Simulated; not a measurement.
# YN: one cell under several functionals, part 2 of 2

How much do pressure and electronic structure of YN hang on the functional? The cell is held and solved under LDA, PBEsol, r²SCAN. Some runs scale the volume too.

Several functionals; a cell built from a prototype (rocksalt type), not taken from measurement. Earlier steps stand in the parts before.

## 7. PBEsol, PAW

File input.yaml:

```yaml
crystal:
  lattice:
    - [0.0, 2.4526786639, 2.4526786639]
    - [2.4526786639, 0.0, 2.4526786639]
    - [2.4526786639, 2.4526786639, 0.0]
  atoms:
    - { symbol: "Y", position: [0.0, 0.0, 0.0] }
    - { symbol: "N", position: [0.5, 0.5, 0.5] }
kpoints:
  mp_grid: { grid: [15, 15, 15] }
  band_path:
    path:
      - [0.0, 0.0, 0.0]
      - [0.5, 0.0, 0.5]
      - [0.625, 0.25, 0.625]
      - [0.375, 0.375, 0.75]
      - [0.0, 0.0, 0.0]
      - [0.5, 0.5, 0.5]
      - [0.5, 0.25, 0.75]
      - [0.5, 0.0, 0.5]
    npoints: 5
scf:
  occupations: { method: fermi_dirac, width: 0.03 }
hamiltonian:
  xc: pbesol
  pseudopotentials: { kind: paw }
output:
  forces: true
  stress: true
  eigenvalues: true
  efg: { contact_densities: true }
```

The log of the run, cut to the lines that bear on the results:

```text
Y: output.efg is read without spin–orbit coupling, which moves field gradients at and beside such atoms by some per cent and up to a factor of two; PAW files take it under magnetization.noncollinear and magnetization.spin_orbit
[...]
Pseudopotentials: kind: paw
Pseudopotential: Y, paw, valence charge 11, recommended cutoff 420 eV (normal)
Pseudopotential: N, paw, valence charge 5, recommended cutoff 420 eV (normal)
Functional definition: PBEsol
[...]
Crystal: 2 atoms, lattice volume = 29.509 Å³
Basis set: ecut = 420 eV, 561 PW (Γ), exchange–correlation on 48×48×48 points (8 copies of the dense FFT grid, shifted against one another)
Bands: 12, of which v1, the nominal top of the filled ones, is band 8 counted from 1 (7 counted from 0)
Symmetry: 48 space group operations
Space group: Fm-3m (ITA 225), of the structure as read, at distance tolerance 3.1e-5 Å
k-points: 120 of 3375
[...]
Fermi energy:    11.748610 eV
[...]
--- Forces (eV/Å), atoms counted from 1 ---
  atom   1  Y     -0.00000000     0.00000000     0.00000000
  atom   2  N      0.00000000    -0.00000000    -0.00000000
[...]
--- Stress (GPa, compression-positive) ---
       -4.861268       0.000000      -0.000000
        0.000000      -4.861268      -0.000000
       -0.000000      -0.000000      -4.861268
  P = ⅓ Tr σ = -4.8613 GPa (-48.613 kbar)
--- PAW observables at the nuclei: V_zz in 10²¹ V/m², potentials from the cell's mean, atoms counted from 1 ---
  atom   1  Y  V_zz =    +0.000000   η = 0.0000   by run symmetry: forbidden
            electrostatic potential = -5719.257269 V   contact ρ = 443148.603067 e/Å³
  atom   2  N  V_zz =    -0.000000   η = 0.0000   by run symmetry: forbidden
            electrostatic potential = -519.993949 V   contact ρ = 1405.580947 e/Å³
--- Band table (eV; the first three rows and the last of 120) ---
  k-point 0: bands = ["-29.0206", "-8.7072", "-8.7072", "-8.7072", "-1.1365", "11.6802", "11.6802", "11.6802", "14.7651", "14.7651", "14.7651", "15.6743"]
[...]
```

Wall time 5.6 s (1 thread, shared host).

This run gives: pressure -4.86 GPa; gap 0.13 eV, indirect from Γ to X.

## 8. r²SCAN, LAPW

Changes to input.yaml since step 7:

```diff
@@ -24,4 +24,4 @@
 hamiltonian:
-  xc: pbesol
-  pseudopotentials: { kind: paw }
+  xc: r2scan
+  pseudopotentials: { kind: all_electron, lapw: { basis_error: 0.00025 } }
 output:
@@ -30,2 +30 @@
   eigenvalues: true
-  efg: { contact_densities: true }
```

The log of the run, cut to the lines that bear on the results:

```text
LAPW: plane waves up to 8.592 Å⁻¹, error target 2.5e-4 eV per atom; small_component_spin mean_spin; N in spheres of 1.144 Å, 7 of its electrons in bands, Dirac shells []; Y in spheres of 1.309 Å, 29 of its electrons in bands, Dirac shells []
[...]
[... 3 set-up lines as earlier in the session ...]
Functional definition: r2SCAN
[...]
Crystal: 2 atoms, lattice volume = 29.509 Å³
Basis set: ecut = 281.26587374446757 eV, 331 PW (Γ), exchange–correlation at level 3
Bands: 22, of which v1, the nominal top of the filled ones, is band 18 counted from 1 (17 counted from 0)
[... 2 set-up lines as earlier in the session ...]
k-points: 120 of 3375
[...]
the basis was enlarged: its passes take 3.3 MiB over the memory plan, 1 of 1 planned eigensolver slots
[...]
SCF iter   2: F=-93629.084987 eV  HF=-93629.084987 eV  |F-HF|=1.62e-7  |Δ(HF+E_count)|=   6.30e-7  Δρ=8.95e-6  dr2=9.30e-9  dr2_τ=2.28e-8  ethr=1.75e-10  ⟨swp⟩=3.0  Hψ=8765  notcnv=0
[...]
the run goes on from the SCF that solved its state again
NSCF: frozen V_eff on 36 k-points
SCF converged after 10 iterations
Free energy (F): -93629.084987 eV
[...]
E sigma→0 (E₀):  -93629.084987 eV
Entropy (-TS):   -0.000000 eV (-0.000 meV/atom)
Fermi energy:    13.658228 eV
[...]
--- Forces (eV/Å), atoms counted from 1 ---
  atom   1  Y      0.00000000    -0.00000000    -0.00000000
  atom   2  N      0.00000000    -0.00000000     0.00000000
[...]
--- Stress (GPa, compression-positive) ---
       -0.989868       0.000000       0.000000
        0.000000      -0.989868      -0.000000
        0.000000      -0.000000      -0.989868
  P = ⅓ Tr σ = -0.9899 GPa (-9.899 kbar)
--- Band table (eV; the first three rows and the last of 120) ---
[... band rows left out ...]
[...]
```

Run time: 57 s. Hardware: 1 thread, shared host.

This run gives: pressure -0.99 GPa; gap 0.59 eV, indirect from Γ to X.

## 9. r²SCAN, PAW

Changes to input.yaml since step 8:

```diff
@@ -25,3 +25,3 @@
   xc: r2scan
-  pseudopotentials: { kind: all_electron, lapw: { basis_error: 0.00025 } }
+  pseudopotentials: { kind: paw }
 output:
@@ -30 +30,2 @@
   eigenvalues: true
+  efg: { contact_densities: true }
```

The log of the run, cut to the lines that bear on the results:

```text
Y: output.efg is read without spin–orbit coupling, which moves field gradients at and beside such atoms by some per cent and up to a factor of two; PAW files take it under magnetization.noncollinear and magnetization.spin_orbit
[...]
[... 1 set-up line as earlier in the session ...]
Pseudopotential: Y, paw, valence charge 11, recommended cutoff 500 eV (meta_gga)
Pseudopotential: N, paw, valence charge 5, recommended cutoff 500 eV (meta_gga)
[... 1 set-up line as earlier in the session ...]
[...]
Crystal: 2 atoms, lattice volume = 29.509 Å³
Basis set: ecut = 500 eV, 725 PW (Γ), exchange–correlation on 108×108×108 points (64 copies of the dense FFT grid, shifted against one another)
Bands: 12, of which v1, the nominal top of the filled ones, is band 8 counted from 1 (7 counted from 0)
[... 2 set-up lines as earlier in the session ...]
k-points: 120 of 3375
[...]
Fermi energy:    11.998256 eV
[...]
--- Forces (eV/Å), atoms counted from 1 ---
  atom   1  Y     -0.00000000    -0.00000000     0.00000000
  atom   2  N      0.00000000    -0.00000000    -0.00000000
[...]
--- Stress (GPa, compression-positive) ---
       -0.995783       0.000000      -0.000000
       -0.000000      -0.995783       0.000000
       -0.000000       0.000000      -0.995783
  P = ⅓ Tr σ = -0.9958 GPa (-9.958 kbar)
--- PAW observables at the nuclei: V_zz in 10²¹ V/m², potentials from the cell's mean, atoms counted from 1 ---
  atom   1  Y  V_zz =    +0.000000   η = 0.0000   by run symmetry: forbidden
            electrostatic potential = -5718.760141 V   contact ρ = 443559.178477 e/Å³
  atom   2  N  V_zz =    -0.000000   η = 0.0000   by run symmetry: forbidden
            electrostatic potential = -520.520608 V   contact ρ = 1411.809592 e/Å³
--- Band table (eV; the first three rows and the last of 120) ---
  k-point 0: bands = ["-30.5369", "-9.5284", "-9.5284", "-9.5284", "-1.9402", "11.6989", "11.6989", "11.6989", "15.2447", "15.2447", "15.2447", "16.4671"]
[...]
```

Run time: 13 s. Hardware: 1 thread, shared host.

Result: pressure -1.00 GPa; gap 0.59 eV, indirect from Γ to X.

## 10. r²SCAN, LAPW, volume × 0.96

File input.yaml:

```yaml
crystal:
  lattice:
    - [0.0, 2.4195302942, 2.4195302942]
    - [2.4195302942, 0.0, 2.4195302942]
    - [2.4195302942, 2.4195302942, 0.0]
  atoms:
    - { symbol: "Y", position: [0.0, 0.0, 0.0] }
    - { symbol: "N", position: [0.5, 0.5, 0.5] }
kpoints:
  mp_grid: { grid: [15, 15, 15] }
scf:
  occupations: { method: fermi_dirac, width: 0.03 }
hamiltonian:
  xc: r2scan
  pseudopotentials: { kind: all_electron, lapw: { basis_error: 0.00025 } }
output:
  forces: true
  stress: true
  eigenvalues: true
```

The log of the run, cut to the lines that bear on the results:

```text
LAPW: plane waves up to 8.704 Å⁻¹, error target 2.5e-4 eV per atom; small_component_spin mean_spin; N in spheres of 1.129 Å, 7 of its electrons in bands, Dirac shells []; Y in spheres of 1.290 Å, 29 of its electrons in bands, Dirac shells []
[...]
[... 4 set-up lines as earlier in the session ...]
[...]
Crystal: 2 atoms, lattice volume = 28.328 Å³
Basis set: ecut = 288.61863734031465 eV, 331 PW (Γ), exchange–correlation at level 3
Bands: 22, of which v1, the nominal top of the filled ones, is band 18 counted from 1 (17 counted from 0)
[... 2 set-up lines as earlier in the session ...]
k-points: 120 of 3375
[...]
the basis was enlarged: its passes take 3.3 MiB over the memory plan, 1 of 1 planned eigensolver slots
[...]
SCF iter   2: F=-93629.066148 eV  HF=-93629.066148 eV  |F-HF|=2.14e-7  |Δ(HF+E_count)|=   7.39e-7  Δρ=8.98e-6  dr2=4.86e-9  dr2_τ=1.60e-8  ethr=1.03e-10  ⟨swp⟩=3.0  Hψ=9343  notcnv=0
[...]
the run goes on from the SCF that solved its state again
SCF converged after 10 iterations
Free energy (F): -93629.066148 eV
[...]
E sigma→0 (E₀):  -93629.066148 eV
Entropy (-TS):   -0.000000 eV (-0.000 meV/atom)
Fermi energy:    14.263818 eV
[...]
--- Forces (eV/Å), atoms counted from 1 ---
  atom   1  Y      0.00000000    -0.00000000     0.00000000
  atom   2  N      0.00000000    -0.00000000    -0.00000000
[...]
--- Stress (GPa, compression-positive) ---
        6.359415      -0.000000      -0.000000
       -0.000000       6.359415      -0.000000
       -0.000000      -0.000000       6.359415
  P = ⅓ Tr σ = 6.3594 GPa (63.594 kbar)
--- Band table (eV; the first three rows and the last of 120) ---
[... band rows left out ...]
[...]
```

Run time: 52 s. Hardware: 1 thread, shared host.

In short: pressure 6.36 GPa; gap on the k mesh 0.54 eV (an odd mesh misses the zone boundary).

## 11. r²SCAN, PAW, volume × 0.96

Changes to input.yaml since step 10:

```diff
@@ -14,3 +14,3 @@
   xc: r2scan
-  pseudopotentials: { kind: all_electron, lapw: { basis_error: 0.00025 } }
+  pseudopotentials: { kind: paw }
 output:
@@ -19 +19,2 @@
   eigenvalues: true
+  efg: { contact_densities: true }
```

The log of the run, cut to the lines that bear on the results:

```text
Y: output.efg is read without spin–orbit coupling, which moves field gradients at and beside such atoms by some per cent and up to a factor of two; PAW files take it under magnetization.noncollinear and magnetization.spin_orbit
[...]
[... 4 set-up lines as earlier in the session ...]
[...]
Crystal: 2 atoms, lattice volume = 28.328 Å³
Basis set: ecut = 500 eV, 725 PW (Γ), exchange–correlation on 100×100×100 points (64 copies of the dense FFT grid, shifted against one another)
Bands: 12, of which v1, the nominal top of the filled ones, is band 8 counted from 1 (7 counted from 0)
[... 2 set-up lines as earlier in the session ...]
k-points: 120 of 3375
[...]
Fermi energy:    12.534760 eV
[...]
--- Forces (eV/Å), atoms counted from 1 ---
  atom   1  Y     -0.00000000     0.00000000    -0.00000000
  atom   2  N      0.00000000    -0.00000000    -0.00000000
[...]
--- Stress (GPa, compression-positive) ---
        6.358544      -0.000000       0.000000
        0.000000       6.358544      -0.000000
       -0.000000       0.000000       6.358544
  P = ⅓ Tr σ = 6.3585 GPa (63.585 kbar)
--- PAW observables at the nuclei: V_zz in 10²¹ V/m², potentials from the cell's mean, atoms counted from 1 ---
  atom   1  Y  V_zz =    -0.000000   η = 0.0000   by run symmetry: forbidden
            electrostatic potential = -5719.724115 V   contact ρ = 443559.720899 e/Å³
  atom   2  N  V_zz =    -0.000000   η = 0.0000   by run symmetry: forbidden
            electrostatic potential = -521.297919 V   contact ρ = 1411.755519 e/Å³
--- Band table (eV; the first three rows and the last of 120) ---
  k-point 0: bands = ["-29.7829", "-8.7399", "-8.7399", "-8.7399", "-1.4674", "12.2706", "12.2706", "12.2706", "15.8813", "15.8813", "15.8813", "17.4386"]
[...]
```

Wall time 7.5 s (1 thread, shared host).

Read from it: pressure 6.36 GPa; gap on the k mesh 0.54 eV (an odd mesh misses the zone boundary).

## 12. Comparison

```
                        run  pressure (GPa)  gap on the k mesh (eV)  SCF cycles, all passes
                  LDA, LAPW           -8.58                    0.14                       9
                   LDA, PAW           -8.62                    0.14                       6
   LDA, LAPW, volume × 0.96           -2.09                       –                       9
    LDA, PAW, volume × 0.96           -2.13                       –                       6
               PBEsol, LAPW           -4.83                    0.15                       9
                PBEsol, PAW           -4.86                    0.15                       6
               r²SCAN, LAPW           -0.99                    0.61                      10
                r²SCAN, PAW           -1.00                    0.61                       7
r²SCAN, LAPW, volume × 0.96            6.36                    0.54                      10
 r²SCAN, PAW, volume × 0.96            6.36                    0.54                       7
```

Highest filled and lowest empty level at the labelled points (eV from each run's valence-band top):

```csv
point,LDA top,LDA bottom,PBEsol top,PBEsol bottom,r²SCAN top,r²SCAN bottom
Γ,0.00,3.05,0.00,3.08,0.00,3.55
X,-0.39,0.12,-0.40,0.13,-0.41,0.59
U,-1.31,2.38,-1.31,2.40,-1.33,2.85
K,-1.31,2.38,-1.31,2.40,-1.33,2.85
Γ,0.00,3.05,0.00,3.08,0.00,3.55
L,-2.24,5.60,-2.24,5.63,-2.27,6.18
W,-1.55,3.92,-1.57,3.94,-1.54,4.43
X,-0.39,0.12,-0.40,0.13,-0.41,0.59
```

## 13. Results

The summary covers parts 1 to 2.

| quantity | value |
| --- | --- |
| pressure, LDA (LAPW) | -8.58 GPa |
| pressure, PBEsol (LAPW) | -4.83 GPa |
| pressure, r²SCAN (LAPW) | -0.99 GPa |
| pressure, LDA, LAPW, volume × 0.96 | -2.09 GPa |
| pressure, r²SCAN, LAPW, volume × 0.96 | 6.36 GPa |
| gap, LDA | 0.12 eV |
| gap, PBEsol | 0.13 eV |
| gap, r²SCAN | 0.59 eV |

At the same cell the pressure rises in the order LDA (-8.6 GPa) < PBEsol (-4.8 GPa) < r²SCAN (-1.0 GPa) (LAPW): the lower it is, the smaller the cell that the functional wants. Gaps: LDA 0.12, PBEsol 0.13, r²SCAN 0.59 eV. These are Kohn-Sham gaps. A straight line through the two LDA volumes puts zero pressure near 13.97 Å³/atom. A straight line through the two r²SCAN volumes puts zero pressure near 14.67 Å³/atom. Over the pairs set side by side here (LDA, LDA, PBEsol, r²SCAN, r²SCAN), PAW stays within 0.04 GPa of LAPW.
